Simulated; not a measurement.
# NaI: a closer look at a trial structure, part 2 of 2

The task, for NaI: repeat the electronic structure at other levels of theory.

unnamed code; DFT PBE, scalar-relativistic, plane waves, PAW. The steps go on from the part before.

## (5) The same geometry with HSE06

input.yaml

```yaml
crystal:
  lattice:
    - [0.0, 3.2612084353, 3.2612084353]
    - [3.2612084353, 0.0, 3.2612084353]
    - [3.2612084353, 3.2612084353, 0.0]
  atoms:
    - { symbol: Na, position: [0.0, 0.0, 0.0] }
    - { symbol: I, position: [0.5, 0.5, 0.5] }
basis:
  ecutwfc: 420
kpoints:
  mp_grid: { grid: [6, 6, 6] }
  band_path:
    path:
      - [[0.0, 0.0, 0.0], [0.5, 0.0, 0.5], [0.625, 0.25, 0.625]]
      - [[0.375, 0.375, 0.75], [0.0, 0.0, 0.0], [0.5, 0.5, 0.5], [0.5, 0.25, 0.75], [0.5, 0.0, 0.5]]
    npoints: 4
hamiltonian:
  xc: hse06
scf:
  occupations: { method: gaussian, width: 0.02 }
output:
  forces: true
  stress: true
  eigenvalues: true
  populations: true
  dos: { projected: true, de: 0.02 }
  bader: false
  write_density: true
  write_potential: true
  elf: true
  volumetric_format: npy
```

Started as:

```console
$ dft run input.yaml --threads 1 --pin off --max-ram 2560MiB --backend cpu --events-out ev --progress --plain --runs-dir out
```

Log:

```text
Warning: output.stress: scf.convergence.dr2_threshold = 1e-7 eV (the SCF's general default) is looser than the 2e-10 eV advised for a printed stress (1e-10 eV for each atom of the cell: 2). What an SCF threshold leaves in a stress goes as its square root, and in the free energy as the threshold itself, and one threshold admits the most on a small cell: of the crystals measured, under no hybrid functional and no lock of the moments, on runs that ended without the residual-converged pass, on stresses that held no estimate of that error, the worst erred by over 100 MPa in a component at 1e-7 eV an atom and by under 5 at 1e-10. Set scf.convergence.dr2_threshold to 2e-10 eV or tighter. The threshold is an SCF's pass mark: one that does not reach it within its budget of iterations ends unconverged, or closes short of it on a stop that the run arms, and scf.convergence.dr2_threshold's page says what that costs each kind of run
Warning: output.stress: scf.exx.energy_threshold = 1e-6 eV is looser than the 2e-8 eV advised for a stress under a hybrid functional (1e-8 eV for each atom of the cell: 2). Every SCF of the exchange loop can meet its threshold on dr2 while the loop round them stops early: no threshold on dr2 bounds what that leaves in the stress. Set scf.exx.energy_threshold to 2e-8 eV or tighter. The threshold is the loop's pass mark: a loop that does not reach it within its budget of cycles ends unconverged, and scf.exx.energy_threshold's page has the law
Warning: RAYON_NUM_THREADS=1 ignored (pool sized by the plan → 1); use --threads N
Engine: dft, aarch64-unknown-linux-gnu
Pseudopotentials: kind: paw
Pseudopotential: Na, paw, valence charge 9, recommended cutoff 420 eV (normal), Na.paw
Pseudopotential: I, paw, valence charge 17, recommended cutoff 420 eV (normal), I.paw
Functional definition: HSE06
  parameter a = 0.25
  parameter omega = 0.11/bohr
  exchange = pbe_x - a*pbe_x_sr(omega) + a*exact_x_sr(omega)
  correlation = pbe_c
Crystal: 2 atoms, lattice volume = 69.369 Å³
Basis set: ecut = 420 eV, 1363 PW (Γ), exchange–correlation on 64×64×64 points (8 copies of the dense FFT grid, shifted against one another)
Bands: 17, of which v1, the nominal top of the filled ones, is band 13 counted from 1 (12 counted from 0)
Symmetry: 48 space group operations
Space group: Fm-3m (ITA 225), of the structure as read, at distance tolerance 4.1e-5 Å
k-points: 16 of 216
Non-local potential: Na, projectors of the file, l = 0: 3, l = 1: 2, l = 2: 1
Non-local potential: I, projectors of the file, l = 0: 2, l = 1: 2, l = 2: 2, l = 3: 2
PAW form: soft (Blöchl's): semilocal exchange-correlation on the pseudo side does not see the compensation charge
PAW frozen core: Na, regenerated for the run's functional, and the local potential with it (the file was generated under x = pbe(κ = 0.804, μ = 0.2195149727645171), c = pbe(β = 0.06672455060314922))
PAW frozen core: I, regenerated for the run's functional, and the local potential with it (the file was generated under x = pbe(κ = 0.804, μ = 0.2195149727645171), c = pbe(β = 0.06672455060314922))
PAW one-centre angular grid: Na, 110 points (default); XC on 96 Gauss nodes
PAW one-centre angular grid: I, 590 points (default); XC on 96 Gauss nodes
Initial density: superposition of atomic densities (neutral atoms: chi_scale 0, normalization atom), corrected by the library's trained network
Initial wavefunctions: pseudopotential atomic-orbital guess
Functional: x = pbe(κ = 0.804, μ = 0.2195149727645171), c = pbe(β = 0.06672455060314922), warm-up for x = pbe(κ = 0.804, μ = 0.2195149727645171) + 0.25 (exact − pbe) at short range (hse, ω = 0.20786987370883472 Å⁻¹), c = pbe(β = 0.06672455060314922); HSE06 as pw.x's `hse` composes it (authors' and Libxc's form: `xc: wpbeh`)
SCF iter   1: F=—  HF=-9001.884522 eV  |F-HF|=—  |Δ(HF+E_count)|=         —  Δρ=4.73e-4  dr2=2.77e-4  ethr=1.77e-3  ⟨swp⟩=2.0  Hψ=1736  notcnv=0
preconditioner: auto → none  [insulator: Δε(μ)=3.580 eV  Ē_g=10.508 eV  σ=0.020 eV  W_gap=1.00  n_scr=14 (ndim 8)  ℏωp=12.6 eV  f_vac=0.080  D(μ)=0.00/eV (n_scr^D=0)]
iter 2 solved again at ethr=1.32e-8 eV; its pass at ethr=1.06e-6 eV (dr2=3.43e-6 eV) is discarded
SCF iter   2: F=-9001.884554 eV  HF=-9001.884522 eV  |F-HF|=3.22e-5  |Δ(HF+E_count)|=   7.12e-9  Δρ=1.05e-4  dr2=3.42e-6  ethr=1.32e-8  ⟨swp⟩=3.5  Hψ=1345  notcnv=0  defer=1
SCF 1 stopped early in 2 iterations: F = -9001.884554 eV  dr2 = 3.42e-6
Initial density: handed on by an earlier stage of this run
Initial wavefunctions: those handed on with the density
Functional: x = pbe(κ = 0.804, μ = 0.2195149727645171) + 0.25 (exact − pbe) at short range (hse, ω = 0.20786987370883472 Å⁻¹), c = pbe(β = 0.06672455060314922); HSE06 as pw.x's `hse` composes it (authors' and Libxc's form: `xc: wpbeh`)
Exchange kernel: α = 0.2500, screened, ω = 0.2079 Å⁻¹, Wigner–Seitz truncation, v(0) = 1046.9045 eV·Å³, q-mesh 6×6×6, nearest image of the exchange supercell L = 27.67 Å, pair-density grid 18×18×18, without the augmentation charges, whose exchange is taken in its separable form by FFT convolution over the k-point mesh (sized by the pseudopotential files, 27×27×27 at the most), smooth part of the exact exchange by density-matrix convolution
Frozen-core exchange: fock
SCF iter   1: F=—  HF=-9006.883880 eV  |F-HF|=—  |Δ(HF+E_count)|=         —  Δρ=3.58e-3  dr2=5.37e-3  ethr=1.31e-7  ⟨swp⟩=8.0  Hψ=1362  notcnv=0
preconditioner: auto → none  [insulator: Δε(μ)=4.574 eV  Ē_g=11.863 eV  σ=0.020 eV  W_gap=1.00  n_scr=14 (ndim 8)  ℏωp=12.6 eV  f_vac=0.075  D(μ)=0.00/eV (n_scr^D=0)]
SCF iter   2: F=—  HF=-9006.881086 eV  |F-HF|=—  |Δ(HF+E_count)|=   2.79e-3  Δρ=7.95e-4  dr2=5.74e-4  ethr=1.31e-7  ⟨swp⟩=4.0  Hψ=796  notcnv=0
SCF iter   3: F=—  HF=-9006.883556 eV  |F-HF|=—  |Δ(HF+E_count)|=   2.47e-3  Δρ=4.88e-4  dr2=1.16e-4  ethr=1.31e-7  ⟨swp⟩=4.0  Hψ=859  notcnv=0
SCF iter   4: F=—  HF=-9006.883547 eV  |F-HF|=—  |Δ(HF+E_count)|=   8.59e-6  Δρ=1.32e-4  dr2=9.23e-6  ethr=1.31e-7  ⟨swp⟩=3.0  Hψ=603  notcnv=0
SCF iter   5: F=-9006.883568 eV  HF=-9006.883569 eV  |F-HF|=1.18e-6  |Δ(HF+E_count)|=   2.20e-5  Δρ=2.51e-5  dr2=3.78e-7  ethr=2.83e-8  ⟨swp⟩=4.0  Hψ=563  notcnv=0
SCF 2 stopped early in 5 iterations: F = -9006.883568 eV  dr2 = 3.78e-7
hybrid outer 1: dexx = +2.578e-3 eV, tail = 8.66e-6 eV
Exchange kernel: α = 0.2500, screened, ω = 0.2079 Å⁻¹, Wigner–Seitz truncation, v(0) = 1046.9045 eV·Å³, q-mesh 6×6×6, nearest image of the exchange supercell L = 27.67 Å, pair-density grid 18×18×18, without the augmentation charges, whose exchange is taken in its separable form by FFT convolution over the k-point mesh (sized by the pseudopotential files, 27×27×27 at the most), smooth part of the exact exchange by density-matrix convolution
Frozen-core exchange: fock
SCF iter   1: F=—  HF=-9006.883471 eV  |F-HF|=—  |Δ(HF+E_count)|=         —  Δρ=4.44e-5  dr2=1.02e-6  ethr=1.67e-7  ⟨swp⟩=5.1  Hψ=710  notcnv=0
preconditioner: auto → none  [insulator: Δε(μ)=4.609 eV  Ē_g=11.861 eV  σ=0.020 eV  W_gap=1.00  n_scr=14 (ndim 8)  ℏωp=12.6 eV  f_vac=0.089  D(μ)=0.00/eV (n_scr^D=0)]
SCF iter   2: F=—  HF=-9006.883471 eV  |F-HF|=—  |Δ(HF+E_count)|=   5.27e-7  Δρ=5.08e-6  dr2=2.67e-8  ethr=3.69e-9  ⟨swp⟩=3.0  Hψ=598  notcnv=0
SCF iter   3: F=-9006.883471 eV  HF=-9006.883471 eV  |F-HF|=8.01e-9  |Δ(HF+E_count)|=   1.14e-7  Δρ=4.33e-6  dr2=7.86e-9  ethr=5.52e-11  ⟨swp⟩=4.1  Hψ=825  notcnv=0
SCF 3 converged in 3 iterations: F = -9006.883471 eV  dr2 = 7.86e-9
  Residual-converged pass: ⟨swp⟩=2.9  Hψ=523  notcnv=0  max |occ|·‖R‖ = 2.4e-6 eV (tolerance 2.4e-6 eV)  dr2=7.89e-9  dr2_onsite=2.64e-9  max |Δocc| = 0.0e0
hybrid outer 2: dexx = +1.243e-7 eV, tail = 2.42e-8 eV, Δε = 2.90e-3 eV (about 1.92e-4 eV left of the loop's levels)
NSCF: frozen V_eff on 26 k-points
hybrid SCF converged: 2 outer / 8 inner (+2 warm-up), last move |dexx| = 1.24e-7 eV, tail = 2.42e-8 eV
Stability not checked: this state was not tested for a lower state beside it, because the functional holds exact exchange (a hybrid, or Hartree-Fock), whose exchange loop this test does not read (fock_operator; see scf.lower_state_search)
Free energy (F): -9006.883471 eV
Frozen-core exchange: fock
Harris-Foulkes:  -9006.883471 eV  (|F-HF|=8.01e-9)
Internal energy: -9006.883471 eV  (E = F + TS)
E sigma→0 (E₀):  -9006.883471 eV
Fermi energy:    4.431398 eV
--- Per-component energies (eV) ---
  E_band       = -684.790993
  E_kinetic    = 309.873352
  E_local      = -3380.586424  (includes V_loc(G=0)·N_el)
  E_nonlocal   = 24.735019
  E_hartree    = 1532.532417
  E_xc         = -134.917159
  E_vxc        = -143.358798  (∫ρ·V_xc dr)
  E_exx        = -93.213953  (= α·E_x^exact, valence–valence)
  E_paw        = -5024.240888  (= ΣΔE_a)
  E_vpaw       = -374.090673  (= ΣTr[D̂ρ^β])
  E_aug_tail   = -0.000043  (compensation charges beyond the density's cutoff)
  E_ewald      = -2240.674359
  E_core_change = -0.391433  (= ΣΔE_core)
  E_smearing   = -0.000000  (= −TS)
  E_closure    = 0.000000  (closes the sum)
  Σ components = -9006.883471   (vs F -9006.883471, Δ=-1.82e-12)
--- Forces (eV/Å), atoms counted from 1 ---
  atom   1  Na     0.00000000    -0.00000000     0.00000000
  atom   2  I      0.00000000    -0.00000000     0.00000000
  max |Σ_I F_I| component: 3.66e-29 eV/Å
--- Stress (GPa, compression-positive) ---
       -0.237935      -0.000000       0.000000
        0.000000      -0.237935       0.000000
        0.000000       0.000000      -0.237935
  P = ⅓ Tr σ = -0.2379 GPa (-2.379 kbar)
--- Band table (eV; the first three rows and the last of 16) ---
  k-point 0: bands = ["-52.4664", "-43.2131", "-43.2131", "-43.2095", "-43.2095", "-43.2095", "-22.6328", "-22.6328", "-22.6328", "-9.7600", "2.1270", "2.1270", "2.1270", "6.7357", "11.1420", "11.1420", "11.1420"]
  k-point 1: bands = ["-52.4664", "-43.2131", "-43.2131", "-43.2095", "-43.2095", "-43.2095", "-22.6339", "-22.6328", "-22.6328", "-9.6812", "1.4017", "2.0501", "2.0501", "7.5378", "10.6196", "11.3404", "11.3404"]
  k-point 2: bands = ["-52.4663", "-43.2131", "-43.2131", "-43.2095", "-43.2095", "-43.2095", "-22.6363", "-22.6329", "-22.6329", "-9.5143", "0.3285", "1.9054", "1.9054", "8.2032", "10.9139", "10.9139", "11.1789"]
  k-point 15: bands = ["-52.4663", "-43.2131", "-43.2130", "-43.2095", "-43.2094", "-43.2094", "-22.6359", "-22.6348", "-22.6343", "-9.3339", "0.4022", "0.9907", "1.2274", "8.5097", "9.6242", "11.7342", "11.8652"]
--- Löwdin populations: 2 sites ---
  site symbol       q [e]
     0     Na      8.3453
     1      I     17.6183
  spilling = 0.001402 (of n_electrons = 26.000000)
```

Wall time 10 min (1 thread of Arm Neoverse N1, shared host); peak memory 1.7 GiB.

By site:

| atom | Löwdin electrons |
| --- | --- |
| Na1 | 8.35 |
| I2 | 17.62 |

From bands.tsv, the levels nearest the gap at the path's corners, in eV from the valence-band top:

```
point  band 11  band 12  band 13  band 14  band 15  band 16  band 17
    Γ     0.00     0.00     0.00     4.61     9.02     9.02     9.02
    X    -1.97    -0.77    -0.77     5.51     6.54    10.92    12.44
    U    -1.69    -1.37    -0.62     6.23     7.69     9.73    10.35
    K    -1.69    -1.37    -0.62     6.23     7.69     9.73    10.35
    Γ     0.00     0.00     0.00     4.61     9.02     9.02     9.02
    L    -2.24    -0.29    -0.29     6.06     8.52     8.52     9.85
    W    -1.45    -1.45    -0.94     6.86     8.50     8.50     9.00
    X    -1.97    -0.77    -0.77     5.51     6.54    10.92    12.44
```

Highest filled and lowest empty level along the path:

```
distance (1/Å)  highest filled (eV)  lowest empty (eV)
          0.00                 0.00               4.61
          0.96                -0.77               5.51
          1.30                -0.62               6.23
          2.07                -0.03               5.34
          2.95                -0.25               6.08
          3.67                -0.75               6.97
          4.20                -0.80               5.65
```

Counts of states by energy window (eV from the valence-band top), total and by projection:

```
from  to  total  Na 3s  I 5p
  -2  -1   2.36   0.20  2.13
  -1   0   3.52   0.02  3.47
   0   1   0.00   0.00  0.00
   1   2   0.00   0.00  0.00
   2   3   0.00   0.00  0.00
   3   4   0.00   0.00  0.00
   4   5   0.00   0.00  0.00
   5   6   0.20   0.14  0.02
   6   7   1.81   0.87  0.12
   7   8   1.54   0.16  0.03
   8   9   1.65   0.10  0.02
```

The solved bands begin to run out at 9.0 eV, so nothing above is shown.

A further 20 or so states lie below the table's range.

Axes a, b and c in the maps are those of this run's conventional cell (a, b, c = 6.522, 6.522, 6.522 Å).

Density in a lattice plane of the grid's cell (edges 6.52 and 6.52 Å, at 0.000 of the third edge), which holds Na and I.

Ten even steps from '0' (0.02 e/Å³) to '9' (20.78 e/Å³):
```
530000000014641000000003
000000000001110000000000
000000000000000000000000
000000000000000000000000
000000000000000000000000
000000000000000000000000
000000000000000000000000
110000000000000000000001
641000000003530000000014
972000000016961000000027
641000000003530000000014
110000000000000000000001
000000000000000000000000
000000000000000000000000
000000000000000000000000
000000000000000000000000
000000000000000000000000
000000000001110000000000
530000000014641000000003
961000000027972000000016
```
Columns run along the first of these edges and rows up along the second, over one cell in 24 and 20 even steps from the bottom left corner. Atoms in the plane (fractional): Na at (0.00, 0.00), Na at (0.50, 0.50), I at (0.00, 0.50), I at (0.50, 0.00).

ELF in the same plane.

Ten even steps from '0' (0.01) to '9' (0.81):
```
567201799753235799710276
663001699876567899610036
000000379988888997300000
000000137999999973100000
777520002577777520002577
999973100000000000137999
888997300000000000379988
567899610036663001699876
235799710276567201799753
924789710474147401798742
235799710276567201799753
567899610036663001699876
888997300000000000379988
999973100000000000137999
777520002577777520002577
000000137999999973100000
000000379988888997300000
663001699876567899610036
567201799753235799710276
147401798742924789710474
```
Columns run along the first of these edges and rows up along the second, over one cell in 24 and 20 even steps from the bottom left corner. Atoms in the plane (fractional): Na at (0.00, 0.00), Na at (0.50, 0.50), I at (0.00, 0.50), I at (0.50, 0.00).

Both are smooth fields of the valence electrons: close to the nuclei they are not physical.

The highest ELF values outside the cores: 0.81 on the I–Na line, 1.3 Å from I.

## (6) The levels side by side

```csv
level,gap (eV),gap less that of HSE06 (eV),pressure (GPa),CPU time,against the first
PBE,3.58,-1.02,0.0,20 s,× 1
r2SCAN,4.36,-0.25,-0.5,32 s,× 1.6
HSE06,4.61,+0.00,-0.2,10 min,× 30
```

All at the geometry relaxed with the first. 

## (7) Results

This closing draws on all 2 parts.

| quantity | value |
| --- | --- |
| gap (r2SCAN) | 4.36 eV, direct on the path |
| Bader charges (r2SCAN) | Na +0.88, I -0.88 e |
| gap over the zone (r2SCAN) | 4.36 eV, direct |
| valence top, conduction bottom (fractional k) (r2SCAN) | (0.000, 0.000, 0.000), (0.000, 0.000, 0.000) |
| hole masses (r2SCAN) | 0.34 to 8.35 m0 along the directions sampled |
| electron masses (r2SCAN) | 0.29 to 0.29 m0 along the directions sampled |
| gap (HSE06) | 4.61 eV, direct on the path |

In words: The gap runs from 3.58 eV with PBE to 4.61 eV with HSE06. Exact exchange in HSE06 widens it by 1.02 eV. HSE06 cost 30 times the CPU time of PBE on a shared host. These runs have no spin-orbit coupling; with I it would split and shift bands.
